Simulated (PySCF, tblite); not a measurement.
**C6H11BF2Se: geometry, infrared bands and NMR shifts**

What infrared bands and NMR shifts should C6H11BF2Se (`CCC[C@@H]1[C@H]([SeH])[C@@H]1B(F)F`) show?

Computed with tblite 0.8.0 and PySCF 2.14.0, with density-fitted response routines of our own, on a single molecule in the gas phase. Atoms are numbered from 0 throughout.

**1. Starting geometry**

21 atoms, charge 0, multiplicity 1; geometry from: force field or distance geometry start.

Bonds of the start (Å): C0–C1 1.53, C1–C2 1.52, C2–C3 1.54, C3–C4 1.53, C4–Se5 1.98, C4–C6 1.54, C6–B7 1.60, B7–F8 1.44, B7–F9 1.45, C6–C3 1.53, C0–H10 1.11, C0–H11 1.11, C0–H12 1.11, C1–H13 1.12, C1–H14 1.12, C2–H15 1.10, C2–H16 1.12, C3–H17 1.13, C4–H18 1.11, Se5–H19 1.54, C6–H20 1.12.

**2. Relaxing the molecule with GFN2-xTB**

The job: settings as JSON, then the geometry in Å.

```
{"job": {"kind": "relax", "xc": "GFN2-xTB", "basis": "xTB"}, "charge": 0, "multiplicity": 1}
C      2.846800     0.320500    -0.619800
C      1.734700     0.136700     0.413000
C      0.483600    -0.461400    -0.203300
C     -0.617500    -0.633400     0.859800
C     -2.043200    -0.939100     0.399900
Se    -2.368300    -1.015300    -1.551100
C     -1.716300     0.420500     1.033300
B     -1.717500     1.728500     0.111000
F     -0.607700     2.641800     0.162500
F     -2.961300     2.143500    -0.511900
H      3.101700    -0.652500    -1.083500
H      2.497500     1.023100    -1.408700
H      3.737700     0.746100    -0.122000
H      2.117800    -0.548700     1.216300
H      1.502600     1.124500     0.886500
H      0.710800    -1.457500    -0.614300
H      0.151000     0.192600    -1.044200
H     -0.346100    -1.194100     1.796600
H     -2.601600    -1.631400     1.058000
H     -1.814200    -2.448900    -1.589300
H     -2.099500     0.521500     2.080300
```

Started as:

```
> OMP_NUM_THREADS=1 python probes_run.py task.json out
```

This one command runs all jobs of the session in turn.

Output:

```text
step      E/eV     max force
  0    -880.78228    3.652
  1    -881.28900    2.536
  2    -881.52302    3.595
  3    -881.65147    0.769
  4    -881.68235    0.320
  5    -881.69886    0.309
  6    -881.70364    0.270
  7    -881.71238    0.181
  8    -881.71560    0.148
  9    -881.71839    0.120
 10    -881.71986    0.078
 11    -881.72082    0.084
 12    -881.72143    0.092
 13    -881.72213    0.074
 14    -881.72296    0.076
 15    -881.72401    0.078
 16    -881.72514    0.105
 17    -881.72612    0.099
 18    -881.72682    0.055
 19    -881.72731    0.053
 20    -881.72777    0.078
 21    -881.72833    0.105
 22    -881.72899    0.099
 23    -881.72962    0.065
 24    -881.73024    0.059
 25    -881.73089    0.095
 26    -881.73165    0.106
 27    -881.73261    0.087
 28    -881.73375    0.076
 29    -881.73500    0.097
 30    -881.73627    0.105
 31    -881.73747    0.083
 32    -881.73847    0.080
 33    -881.73922    0.051
 34    -881.73979    0.060
 35    -881.74036    0.070
 36    -881.74102    0.066
 37    -881.74162    0.059
 38    -881.74211    0.052
 39    -881.74256    0.056
 40    -881.74312    0.068
 41    -881.74385    0.113
 42    -881.74477    0.118
 43    -881.74579    0.082
 44    -881.74687    0.069
 45    -881.74776    0.068
 46    -881.74903    0.109
 47    -881.75044    0.113
 48    -881.75245    0.117
 49    -881.75465    0.128
 50    -881.75645    0.201
 51    -881.75879    0.161
 52    -881.76177    0.136
 53    -881.76567    0.123
 54    -881.77246    0.293
 55    -881.77744    0.186
 56    -881.78241    0.257
 57    -881.78813    0.235
 58    -881.79222    0.204
 59    -881.79797    0.277
 60    -881.80197    0.224
 61    -881.80670    0.148
 62    -881.80685    0.536
 63    -881.81275    0.239
 64    -881.81642    0.155
 65    -881.82293    0.291
 66    -881.82720    0.280
 67    -881.83305    0.275
 68    -881.83760    0.165
 69    -881.83553    0.592
 70    -881.84271    0.124
 71    -881.84486    0.121
 72    -881.85126    0.304
 73    -881.85378    0.114
 74    -881.85604    0.084
 75    -881.85869    0.079
 76    -881.85979    0.079
 77    -881.86131    0.121
 78    -881.86252    0.087
 79    -881.86342    0.057
 80    -881.86406    0.056
 81    -881.86481    0.060
 82    -881.86558    0.065
 83    -881.86626    0.082
 84    -881.86690    0.060
 85    -881.86774    0.063
 86    -881.86865    0.061
 87    -881.86939    0.049
 88    -881.86983    0.045
 89    -881.87010    0.034
 90    -881.87032    0.030
 91    -881.87050    0.033
 92    -881.87066    0.035
 93    -881.87082    0.031
 94    -881.87100    0.028
 95    -881.87123    0.034
 96    -881.87153    0.040
 97    -881.87194    0.043
 98    -881.87251    0.045
 99    -881.87314    0.046
100    -881.87364    0.044
101    -881.87394    0.038
102    -881.87415    0.031
103    -881.87437    0.032
104    -881.87479    0.049
105    -881.87520    0.050
106    -881.87558    0.037
107    -881.87591    0.034
108    -881.87617    0.037
109    -881.87642    0.035
110    -881.87670    0.034
111    -881.87699    0.031
112    -881.87722    0.034
113    -881.87736    0.029
114    -881.87745    0.026
115    -881.87754    0.022
116    -881.87768    0.028
117    -881.87776    0.037
118    -881.87792    0.038
119    -881.87808    0.030
120    -881.87827    0.039
121    -881.87847    0.044
122    -881.87871    0.058
123    -881.87899    0.063
124    -881.87933    0.054
125    -881.87969    0.043
126    -881.88002    0.047
127    -881.88032    0.043
128    -881.88058    0.032
129    -881.88076    0.024
130    -881.88087    0.029
131    -881.88095    0.029
132    -881.88101    0.019
133    -881.88105    0.011
134    -881.88106    0.013
135    -881.88108    0.009
```

Relaxation path: (not every step is listed)

```
step  energy from step 0 (eV)  largest force (eV/Å)
   0                   0.0000                3.6519
   1                  -0.5067                2.5364
   2                  -0.7407                3.5954
   3                  -0.8692                0.7694
   4                  -0.9001                0.3196
   5                  -0.9166                0.3088
   6                  -0.9214                0.2703
   7                  -0.9301                0.1815
   8                  -0.9333                0.1478
  20                  -0.9455                0.0776
  32                  -0.9562                0.0796
  44                  -0.9646                0.0693
  56                  -1.0001                0.2566
  68                  -1.0553                0.1650
  80                  -1.0818                0.0563
  92                  -1.0884                0.0355
 104                  -1.0925                0.0492
 116                  -1.0954                0.0281
 128                  -1.0983                0.0318
 130                  -1.0986                0.0294
 131                  -1.0987                0.0286
 132                  -1.0987                0.0186
 133                  -1.0988                0.0112
 134                  -1.0988                0.0135
 135                  -1.0988                0.0085
```

Close pairs (by a distance rule), those that changed most:

```
   bond  before (Å)  after (Å)  change (Å)
  B7–F9       1.452      1.322      -0.129
  B7–F8       1.438      1.319      -0.120
Se5–H19       1.537      1.454      -0.084
  C6–B7       1.600      1.550      -0.051
  C3–C4       1.529      1.487      -0.042
 C3–H17       1.125      1.086      -0.039
 C6–H20       1.119      1.086      -0.034
  C2–C3       1.540      1.508      -0.032
```

The final coordinates are the input of the step that follows.

**3. Vibrational analysis with GFN2-xTB**

The job: settings as JSON, then the geometry in Å.

```
{"job": {"kind": "ir", "xc": "GFN2-xTB", "basis": "xTB"}, "charge": 0, "multiplicity": 1}
C      2.777992     0.444757    -0.638418
C      1.646531     0.271067     0.366120
C      0.555716    -0.653037    -0.173350
C     -0.582362    -0.813153     0.803204
C     -1.999553    -0.922327     0.365366
Se    -2.510677    -0.867324    -1.520385
C     -1.544879     0.347365     1.058002
B     -1.422166     1.682218     0.279948
F     -1.397547     2.857340     0.877754
F     -1.370197     1.742168    -1.040118
H      3.233710    -0.515551    -0.870113
H      2.401177     0.878090    -1.561952
H      3.546264     1.101821    -0.238525
H      2.042128    -0.136947     1.299365
H      1.204973     1.246325     0.591543
H      0.980030    -1.638705    -0.381258
H      0.177946    -0.248120    -1.114711
H     -0.313896    -1.379813     1.689416
H     -2.674462    -1.563077     0.921210
H     -2.899542    -2.267912    -1.535815
H     -1.860108     0.451757     2.091734
```

Output:

```text
mode    cm-1     km/mol
  1      46.1      0.37
  2      58.1      0.22
  3      75.8      0.56
  4      79.9      0.04
  5      92.3      1.67
  6     145.5     10.04
  7     169.7      0.59
  8     200.1      0.85
  9     220.3      1.58
 10     237.9      0.51
 11     314.2      2.60
 12     363.8     12.86
 13     417.8      3.69
 14     451.9      5.44
 15     508.3     28.90
 16     574.4     41.60
 17     606.1     38.09
 18     730.8     17.17
 19     751.2     13.41
 20     785.1      2.59
 21     839.3      1.95
 22     902.7      4.77
 23     936.2      6.36
 24     951.4     12.42
 25    1002.0      2.98
 26    1007.2     42.33
 27    1054.4      2.48
 28    1081.1      1.89
 29    1098.2      2.20
 30    1113.4      4.61
 31    1128.7      7.07
 32    1192.3     72.32
 33    1211.9     96.17
 34    1234.0     40.50
 35    1245.0     73.40
 36    1270.6    264.35
 37    1276.0     18.28
 38    1285.3     21.53
 39    1334.2    188.86
 40    1361.3     45.33
 41    1409.5     61.39
 42    1416.7      2.84
 43    1477.2      0.37
 44    1496.1      0.48
 45    1502.0      3.97
 46    1503.7      1.99
 47    2012.0    410.31
 48    2951.8     23.31
 49    2968.4     51.24
 50    2973.2     10.64
 51    2983.9     38.25
 52    3008.8      9.06
 53    3015.7     28.03
 54    3032.3     37.26
 55    3033.3     44.97
 56    3039.1     49.99
 57    3043.4     27.88
```

The strongest bands and the atoms that carry them (share of the mass-weighted mode):

```
cm⁻¹  km/mol                                 atoms
1192    72.3                     H18 36 %, B7 12 %
1212    96.2                     H20 34 %, B7 20 %
1245    73.4  H17 26 %, C4 13 %, H15 12 %, B7 10 %
1271   264.4                      B7 58 %, F9 13 %
1334   188.9  B7 21 %, H17 18 %, C6 16 %, H20 10 %
1410    61.4             C3 40 %, C6 19 %, C4 15 %
2012   410.3                              H19 99 %
2968    51.2                    H15 68 %, H14 14 %
```

**4. Nuclear shieldings: PBE0/pcSseg-1**

Same as in step 3 but for these lines:

```diff
@@ -1,2 +1,2 @@
-{"job": {"kind": "ir", "xc": "GFN2-xTB", "basis": "xTB"}, "charge": 0, "multiplicity": 1}
+{"job": {"kind": "nmr", "xc": "PBE0", "basis": "pcSseg-1"}, "charge": 0, "multiplicity": 1}
 C      2.777992     0.444757    -0.638418
```

With the program's defaults for keys left out, this is: GIAO PBE0/pcSseg-1 NMR shielding, non-relativistic, gas phase.

Output:

```text
coarse grid: 81384 points
cycle   1  E = -2860.2634067125  dE =  2.557e-01  |g| = 9.342e-01  |ddm| = 4.198e+00
cycle   2  E = -2860.2233824903  dE =  4.002e-02  |g| = 9.625e-01  |ddm| = 9.864e-01
cycle   3  E = -2860.3562285375  dE = -1.328e-01  |g| = 1.714e-01  |ddm| = 6.230e-01
cycle   4  E = -2860.3599993095  dE = -3.771e-03  |g| = 4.449e-02  |ddm| = 1.025e-01
cycle   5  E = -2860.3602960971  dE = -2.968e-04  |g| = 1.066e-02  |ddm| = 3.964e-02
cycle   6  E = -2860.3603238983  dE = -2.780e-05  |g| = 2.050e-03  |ddm| = 1.328e-02
cycle   7  E = -2860.3603247118  dE = -8.134e-07  |g| = 9.823e-04  |ddm| = 2.922e-03
final grid: 173832 points
cycle   8  E = -2860.3603179455  dE =  1.219e-07  |g| = 1.464e-03  |ddm| = 3.567e-03
cycle   9  E = -2860.3603172152  dE =  7.302e-07  |g| = 2.241e-03  |ddm| = 3.507e-03
cycle  10  E = -2860.3603184781  dE = -1.263e-06  |g| = 1.186e-04  |ddm| = 2.194e-03
cycle  11  E = -2860.3603184813  dE = -3.166e-09  |g| = 1.208e-05  |ddm| = 1.080e-04
cycle  12  E = -2860.3603184813  dE = -2.365e-11  |g| = 7.955e-06  |ddm| = 1.591e-05
converged SCF energy = -2860.3603184813

GIAO shielding tensors (ppm)
atom      isotropic    diamagn.    paramagn.     s11        s22        s33       span
  0 C      170.243     245.099     -74.857    159.292    163.136    188.301     29.008
  1 C      157.305     249.071     -91.766    143.524    157.151    171.240     27.716
  2 C      152.287     248.245     -95.958    136.043    151.793    169.024     32.981
  3 C      154.651     246.891     -92.240    124.899    154.137    184.916     60.017
  4 C      156.647     255.928     -99.281    124.958    153.195    191.788     66.830
  5 Se    1858.220    2997.772   -1139.552   1532.220   1651.147   2391.292    859.072
  6 C      180.543     258.361     -77.819    145.718    175.122    220.788     75.070
  7 B       72.193     193.011    -120.818     41.509     80.388     94.682     53.173
  8 F      234.897     466.061    -231.164     51.511    299.010    354.171    302.660
  9 F      241.972     471.093    -229.121     78.040    284.323    363.553    285.513
 10 H       30.749      28.561       2.188     26.240     28.714     37.294     11.054
 11 H       30.725      29.338       1.388     25.951     30.138     36.086     10.135
 12 H       30.420      27.331       3.089     25.507     27.339     38.412     12.905
 13 H       30.060      31.962      -1.902     24.865     29.897     35.418     10.553
 14 H       30.832      33.398      -2.567     25.144     32.612     34.739      9.595
 15 H       30.058      32.142      -2.084     24.749     29.689     35.737     10.988
 16 H       30.043      31.771      -1.728     24.181     30.851     35.096     10.914
 17 H       30.110      32.435      -2.325     23.456     27.546     39.328     15.871
 18 H       29.100      32.294      -3.194     19.688     27.599     40.013     20.325
 19 H       29.581      30.352      -0.771     19.610     25.126     44.006     24.397
 20 H       31.169      32.118      -0.949     24.296     26.924     42.288     17.992
```

Wall time 67 s (1 thread of Arm Neoverse V2, shared host); peak memory 1.2 GiB.

Shifts follow as δ = σ(reference) − σ, with reference shieldings (ppm) from runs at the same level and on the same kind of geometry: 1H TMS 31.72, 13C TMS 186.9, 19F CFCl3 170.9, 11B BF3·OEt2 100.1, 77Se Me2Se 1758. The references are single molecules in the gas phase, so shifts against H2O, NH3, PH3, H3PO4 or CFCl3 are not on the usual liquid scales and can be off by tens of ppm. Atoms listed in one row are averaged.

```
        atoms                               environment  σ (ppm)  δ (ppm)
           C2                                   sp3 CH2    152.3     34.6
           C3                three-membered-ring carbon    154.7     32.3
           C4                three-membered-ring carbon    156.6     30.3
           C1                                   sp3 CH2    157.3     29.6
           C0                             methyl carbon    170.2     16.7
           C6                three-membered-ring carbon    180.5      6.4
          H18  hydrogen on a three-membered-ring carbon    29.10     2.62
          H19        hydrogen on a selenium bonded to C    29.58     2.14
          H16                    hydrogen on an sp3 CH2    30.04     1.67
          H15                    hydrogen on an sp3 CH2    30.06     1.66
          H13                    hydrogen on an sp3 CH2    30.06     1.66
          H17  hydrogen on a three-membered-ring carbon    30.11     1.61
H10, H11, H12               hydrogen on a methyl carbon    30.63     1.09
          H14                    hydrogen on an sp3 CH2    30.83     0.89
          H20  hydrogen on a three-membered-ring carbon    31.17     0.55
          Se5                   selenium bonded to C, H     1858     -100
           B7                    boron bonded to C, 2 F     72.2     27.9
       F8, F9                      fluorine bonded to B    238.4    -67.5
```

Charges from the same density, by scheme (e):

```
 atoms  Mulliken    IAO  Hirshfeld  ESP fit
    C0     -0.25  -0.42      -0.12    -0.37
    C1     -0.30  -0.24      -0.06     0.36
    C2     -0.17  -0.26      -0.08    -0.36
    C3     -0.17  -0.10      -0.03    -0.02
    C4     -0.23  -0.23      -0.06    -0.28
   Se5     -0.08   0.03       0.01    -0.18
    C6     -0.41  -0.34      -0.13    -0.52
    B7      0.82   0.71       0.30     0.79
F8, F9     -0.29  -0.31      -0.13    -0.27
```

Mayer bond orders: C0–C1 1.07, C1–C2 1.02, C2–C3 1.03, C3–C4 0.91, C4–Se5 1.04, C4–C6 0.89, C6–B7 0.96, B7–F8 1.12, B7–F9 1.06, C6–C3 0.89.

Ring of atoms C3, C4, C6: NICS(0) -43.8, NICS(1) -8.5, NICS(1)zz -20.9 ppm (means of both faces).

The two faces differ (NICS(1)zz -17.9 and -23.9 ppm).

In rings of three or four atoms NICS is ruled by the nearby σ bonds, so it says little on aromaticity.

**5. Outcome**

```
                                                                 quantity                                                     value
                                strongest single infrared mode (GFN2-xTB)                                     2012 cm⁻¹, 410 km/mol
                                             zero-point energy (GFN2-xTB)                                            100.4 kcal/mol
                                   13C shifts against TMS (PBE0/pcSseg-1)                     34.6, 32.3, 30.3, 29.6, 16.7, 6.4 ppm
   1H shifts against TMS (PBE0/pcSseg-1, means over atoms taken as alike)  2.62, 2.14, 1.67, 1.66, 1.66, 1.61, 1.09, 0.89, 0.55 ppm
                                77Se shifts against Me2Se (PBE0/pcSseg-1)                                                  -100 ppm
                              11B shifts against BF3·OEt2 (PBE0/pcSseg-1)                                                  27.9 ppm
19F shifts against CFCl3 (PBE0/pcSseg-1, means over atoms taken as alike)                                                 -67.5 ppm
```

In words: The optimisation took 135 steps and gained 1.099 eV; among the close pairs (by a distance rule), B7–F9 changed most, from 1.452 to 1.322 Å. All 57 modes are real, so the xTB geometry is a minimum. The strongest single mode, at 2012 cm⁻¹, moves mainly H19. Unscaled tight-binding wavenumbers are off by several per cent, some by more. Its intensities can rank the bands wrongly. At PBE0/pcSseg-1: Shielding is most anisotropic at Se5 (span 859 ppm, paramagnetic term -1140 ppm). Spin-orbit coupling is left out, which matters for shieldings and couplings at and beside the heavy atoms.
